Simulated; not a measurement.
# H4NO3Si radical: two torsions, part 2 of 2

Aim: map the energy of H4NO3Si, SMILES N[Si]([O])(O)O, spin multiplicity 2 over two coordinates, and find its wells, ridges and stiffness.

UHF/def2-SVP. The steps go on from the part before.

## Step 5: The run at (−30°, −150°)

The input, input.yaml:

```yaml
crystal:
  periodic: [false, false, false]
  atoms:
    - { symbol: "N", position_ang: [-0.256891, 0.824032, -1.145691] }
    - { symbol: Si, position_ang: [0.228089, -0.038542, 0.221424] }
    - { symbol: O, position_ang: [-0.620242, -1.489799, 0.151318] }
    - { symbol: O, position_ang: [-0.122589, 0.534642, 1.716429] }
    - { symbol: O, position_ang: [1.851264, -0.158493, 0.174512] }
    - { symbol: H, position_ang: [-1.077028, 1.395714, -1.155491] }
    - { symbol: H, position_ang: [0.287755, 0.898286, -1.98013] }
    - { symbol: H, position_ang: [0.441407, 0.353883, 2.450909] }
    - { symbol: H, position_ang: [2.324229, -0.242698, 0.987378] }
magnetization:
  spin_polarized: true
  initial_magnetization: 1
basis:
  gaussian: { orbitals: def2-SVP }
hamiltonian:
  xc: hf
output:
  forces: true
```

The run is started by

```bash
$ dft run input.yaml --threads 1 --pin off --max-ram 2560MiB --backend cpu --events-out ev --progress --plain --runs-dir out
```

The log of the run:

```text
Warning: RAYON_NUM_THREADS=1 ignored (pool sized by the plan → 1); use --threads N
Engine: dft, aarch64-unknown-linux-gnu
Functional definition: HF
  exchange = exact_x
  correlation = 0
902 factors; integrals over basis functions are off by at most 1.2e-3 eV
mean field evaluation 1: about -15503.4033 eV, gradient 4.1e1 eV
mean field evaluation 2: about -15503.4049 eV, gradient 4.1e1 eV
mean field evaluation 4: about -15511.5209 eV, gradient 6.0e0 eV
mean field evaluation 8: about -15513.2439 eV, gradient 1.4e0 eV
mean field evaluation 16: about -15513.3150 eV, gradient 2.8e-3 eV
mean field evaluation 32: about -15513.2013 eV, gradient 2.7e-1 eV
mean field evaluation 64: about -15513.1528 eV, gradient 3.0e-1 eV
mean field evaluation 96: about -15512.7602 eV, gradient 4.0e0 eV
mean field -15513.31495275 eV, -570.1038092109 hartree, gradient 7.2e-6 eV, S^2 0.755417; 2 other end points of the search recorded, 0 dependent functions left out
the calculation of the forces begins
reference -15513.31495275 eV, -570.1038092109 hartree; 25, 24 occupied and 69, 70 virtual orbitals, 902 factors
Total energy: -15513.31495275 eV, -570.1038092109 hartree
Atom 0 at    -0.256891     0.824032    -1.145691 Å, force    -0.209659     0.304903     0.327109 eV/Å
Atom 1 at     0.228089    -0.038542     0.221424 Å, force    -0.170194    -0.140102     0.148803 eV/Å
Atom 2 at    -0.620242    -1.489799     0.151318 Å, force     0.238216    -0.029406     0.025890 eV/Å
Atom 3 at    -0.122589     0.534642     1.716429 Å, force    -0.370401     0.259751    -0.085910 eV/Å
Atom 4 at     1.851264    -0.158493     0.174512 Å, force     0.477148    -0.385579    -0.133629 eV/Å
Atom 5 at    -1.077028     1.395714    -1.155491 Å, force    -0.076042    -0.097191    -0.127670 eV/Å
Atom 6 at     0.287755     0.898286    -1.980130 Å, force     0.127042     0.064278     0.095267 eV/Å
Atom 7 at     0.441407     0.353883     2.450909 Å, force    -0.097693     0.096071    -0.043713 eV/Å
Atom 8 at     2.324229    -0.242698     0.987378 Å, force     0.081584    -0.072724    -0.206147 eV/Å
Dipole moment:     0.344510     0.347957     0.194520 e Å
```

It took 7.3 s on 1 thread of Arm Neoverse V1, shared host; peak memory 0.21 GiB.

That is 31.6 kJ/mol from the zero.

## Step 6: Grid point (90°, 60°)

The input, input.yaml:

```yaml
crystal:
  periodic: [false, false, false]
  atoms:
    - { symbol: "N", position_ang: [-0.256891, 0.824032, -1.145691] }
    - { symbol: Si, position_ang: [0.228089, -0.038542, 0.221424] }
    - { symbol: O, position_ang: [1.891553, -0.228821, 0.055874] }
    - { symbol: O, position_ang: [-0.308107, -1.569797, 0.454457] }
    - { symbol: O, position_ang: [-0.267478, 0.796348, 1.528581] }
    - { symbol: H, position_ang: [-1.077028, 1.395714, -1.155491] }
    - { symbol: H, position_ang: [0.287755, 0.898286, -1.98013] }
    - { symbol: H, position_ang: [-0.124516, -2.249878, -0.173245] }
    - { symbol: H, position_ang: [-0.443716, 0.325945, 2.32808] }
magnetization:
  spin_polarized: true
  initial_magnetization: 1
basis:
  gaussian: { orbitals: def2-SVP }
hamiltonian:
  xc: hf
output:
  forces: true
```

The run is started by

```bash
$ dft run input.yaml --threads 1 --pin off --max-ram 2560MiB --backend cpu --events-out ev --progress --plain --runs-dir out
```

The log of the run:

```text
Warning: RAYON_NUM_THREADS=1 ignored (pool sized by the plan → 1); use --threads N
[... 4 set-up lines as earlier in the session ...]
901 factors; integrals over basis functions are off by at most 1.2e-3 eV
mean field evaluation 1: about -15503.0149 eV, gradient 4.2e1 eV
mean field evaluation 2: about -15503.0165 eV, gradient 4.2e1 eV
mean field evaluation 4: about -15511.3668 eV, gradient 6.4e0 eV
mean field evaluation 8: about -15513.5802 eV, gradient 1.7e0 eV
mean field evaluation 16: about -15513.6353 eV, gradient 9.3e-4 eV
mean field evaluation 32: about -15513.5405 eV, gradient 2.3e-1 eV
mean field evaluation 64: about -15513.3686 eV, gradient 2.7e0 eV
mean field evaluation 96: about -15511.5359 eV, gradient 8.4e-1 eV
mean field evaluation 128: about -15513.6353 eV, gradient 2.0e-2 eV
mean field -15513.63533804 eV, -570.1155831532 hartree, gradient 5.4e-6 eV, S^2 0.755035; 3 other end points of the search recorded, 0 dependent functions left out
the calculation of the forces begins
reference -15513.63533804 eV, -570.1155831532 hartree; 25, 24 occupied and 69, 70 virtual orbitals, 901 factors
Total energy: -15513.63533804 eV, -570.1155831532 hartree
Atom 0 at    -0.256891     0.824032    -1.145691 Å, force    -0.006440    -0.042684    -0.036117 eV/Å
Atom 1 at     0.228089    -0.038542     0.221424 Å, force    -0.004773     0.033204    -0.022681 eV/Å
Atom 2 at     1.891553    -0.228821     0.055874 Å, force     0.013371     0.030651     0.007242 eV/Å
Atom 3 at    -0.308107    -1.569797     0.454457 Å, force    -0.010921     0.018464     0.006427 eV/Å
Atom 4 at    -0.267478     0.796348     1.528581 Å, force    -0.017638    -0.050167     0.050134 eV/Å
Atom 5 at    -1.077028     1.395714    -1.155491 Å, force     0.027849     0.045941     0.002072 eV/Å
Atom 6 at     0.287755     0.898286    -1.980130 Å, force    -0.013163    -0.040357    -0.010232 eV/Å
Atom 7 at    -0.124516    -2.249878    -0.173245 Å, force     0.001316     0.004482    -0.008847 eV/Å
Atom 8 at    -0.443716     0.325945     2.328080 Å, force     0.010401     0.000467     0.012002 eV/Å
Dipole moment:    -0.303766    -0.141045    -0.293757 e Å
```

Run time: 8.4 s. Hardware: 1 thread of Arm Neoverse V1, shared host; peak memory 0.2 GiB.

Energy on the map's scale: 0.7 kJ/mol.

## Step 7: The map

115 points were computed, and 29 have no value (skipped by design, atoms too close, or no result). Energies in kJ/mol, from the relaxed molecule at the same level:

```
dihedral N1–Si2–O4–H8 (°) ↓, dihedral H6–N1–Si2–O4 (°) →  −180  −150  −120   −90   −60   −30     0    30    60    90   120   150
                                                     150  33.4     –  23.4     –  12.7     –  33.6     –  23.9     –  13.0     –
                                                     120  23.4  25.9  19.4   7.9   7.2  15.1  23.4  25.8  19.6   8.2   7.2  15.0
                                                      90  17.7     –  13.4     –   3.1     –  17.6     –  13.0   3.0   2.8     –
                                                      60  19.8  20.3  10.7   1.1   3.2  12.6  19.7  19.7  10.1   0.7   2.6  12.1
                                                      30  27.0     –  13.3     –   6.3     –  27.1     –  12.7   2.3   5.5  17.5
                                                       0  32.4  33.8  18.6   6.8   9.3  22.1  32.9  33.5  18.1   6.2   8.3  21.0
                                                     −30  31.1     –  22.9     –  10.3  21.0  31.9     –  22.7     –   9.4     –
                                                     −60  27.3  31.0  25.3  12.5  10.5  18.5  28.1  31.4  25.2  12.2   9.7  17.5
                                                     −90  28.3     –  25.8     –  12.9     –  29.0     –  25.9     –  12.5     –
                                                    −120  34.9  36.6  27.2  16.7  17.7  27.1  35.5  37.0  27.6  17.0  17.6  26.5
                                                    −150  40.8  41.4  27.5  16.9  19.7  31.6  41.3     –  28.1     –  19.9     –
                                                    −180  40.6  41.9  26.0  14.7  17.3  30.0  40.9  42.3  26.7  15.4  17.6  29.8
```

The dipole moment (D) at each point:

| dihedral N1–Si2–O4–H8 (°) ↓, dihedral H6–N1–Si2–O4 (°) → | −180 | −150 | −120 | −90 | −60 | −30 | 0 | 30 | 60 | 90 | 120 | 150 |
| --- | --- | --- | --- | --- | --- | --- | --- | --- | --- | --- | --- | --- |
| 150 | 1.14 | – | 1.26 | – | 1.37 | – | 1.37 | – | 1.20 | – | 1.09 | – |
| 120 | 1.16 | 1.19 | 1.29 | 1.34 | 1.36 | 1.35 | 1.27 | 1.13 | 1.07 | 1.03 | 1.05 | 1.11 |
| 90 | 1.65 | – | 1.77 | – | 1.81 | – | 1.70 | – | 1.53 | 1.50 | 1.54 | – |
| 60 | 2.26 | 2.30 | 2.36 | 2.40 | 2.42 | 2.40 | 2.33 | 2.23 | 2.16 | 2.14 | 2.16 | 2.21 |
| 30 | 2.80 | – | 2.89 | – | 2.99 | – | 2.92 | – | 2.75 | 2.73 | 2.74 | 2.77 |
| 0 | 3.20 | 3.22 | 3.26 | 3.35 | 3.41 | 3.42 | 3.37 | 3.27 | 3.18 | 3.16 | 3.16 | 3.18 |
| −30 | 3.40 | – | 3.43 | – | 3.63 | 3.66 | 3.62 | – | 3.40 | – | 3.38 | – |
| −60 | 3.38 | 3.39 | 3.41 | 3.51 | 3.62 | 3.67 | 3.65 | 3.55 | 3.43 | 3.38 | 3.38 | 3.38 |
| −90 | 3.17 | – | 3.20 | – | 3.40 | – | 3.47 | – | 3.27 | – | 3.17 | – |
| −120 | 2.78 | 2.79 | 2.82 | 2.91 | 3.01 | 3.08 | 3.09 | 3.02 | 2.91 | 2.84 | 2.79 | 2.77 |
| −150 | 2.23 | 2.25 | 2.29 | 2.37 | 2.46 | 2.53 | 2.54 | – | 2.39 | – | 2.25 | – |
| −180 | 1.62 | 1.65 | 1.71 | 1.77 | 1.85 | 1.91 | 1.91 | 1.85 | 1.76 | 1.67 | 1.62 | 1.60 |

Energy (kJ/mol) at eleven even steps along the easiest path on the interpolated surface, from (90°, 60°): 0.0, 2.3, 8.3, 13.2, 16.5, 15.9, 11.6, 9.0, 7.0, 2.9, 0.0.

## Step 8: Results

This closing draws on all 2 parts.

| quantity | value |
| --- | --- |
| lowest point | (90°, 60°), 0.7 kJ/mol |
| highest computed point (blank points may lie higher) | (30°, −180°), 41.7 kJ/mol above the lowest |
| dipole moment (D) | 1.03 at (90°, 120°) to 3.67 at (−30°, −60°); 2.14 at the lowest point |
| time for the whole task | 19 min on 1 thread, shared host |

In words: The lowest computed point is at (90°, 60°), 0.7 kJ/mol from the relaxed molecule at the same level. There is a further well near (−90°, 60°) (0.44 kJ/mol above the lowest at that grid point). The highest computed point, (30°, −180°), lies 41.7 kJ/mol above the lowest. On the interpolated surface the easiest way out of the lowest well to its copy in the next cell or period passes a barrier of about 17 kJ/mol. Round the minimum the valley is somewhat tilted: raising dihedral H6–N1–Si2–O4 shifts the best value of dihedral N1–Si2–O4–H8 upwards (coupling k₁₂/√(k₁₁k₂₂) about −0.3).
